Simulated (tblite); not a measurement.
# C2H8F2GeSi: the cost of one run

Programs: tblite 0.8.0 and PySCF 2.14.0, with density-fitted response routines of our own. Each step states its level of theory. These are calculated values for one molecule in the gas phase, unless marked as measured. Atoms are numbered from 0 throughout.

### 1 The starting structure

14 atoms, charge 0, multiplicity 1; geometry from: force field or distance geometry start.

Bonds of the start (Å): F0–C1 1.37, C1–C2 1.54, C2–Ge3 1.97, C2–Si4 1.86, Si4–F5 1.68, C1–H6 1.11, C1–H7 1.10, C2–H8 1.11, Ge3–H9 1.55, Ge3–H10 1.55, Ge3–H11 1.54, Si4–H12 1.47, Si4–H13 1.48.

### 2 Relaxing the molecule with GFN2-xTB

The job: settings as JSON, then the geometry in Å.

```
{"job": {"kind": "relax", "xc": "GFN2-xTB", "basis": "xTB"}, "charge": 0, "multiplicity": 1}
F     -2.387600    -0.094500     0.847200
C     -1.378100    -0.739400     0.173300
C     -0.024700    -0.088200     0.509500
Ge    -0.010100     1.770100    -0.129800
Si     1.375000    -1.016700    -0.298300
F      1.411400    -2.599600     0.268900
H     -1.363600    -1.802000     0.508000
H     -1.565200    -0.705500    -0.905600
H      0.131700    -0.094100     1.605900
H      1.355600     2.402800     0.224700
H     -1.144300     2.558900     0.572700
H     -0.228500     1.784000    -1.654300
H      2.642800    -0.347200     0.021500
H      1.184900    -1.028900    -1.765800
```

Command:

```
OMP_NUM_THREADS=1 python probes_run.py task.json out
```

The driver reads the jobs from task.json and runs them one after another.

**Question.** How long does this first job take on 1 thread of Intel Xeon at 2.70GHz, shared host?

About 1 s.
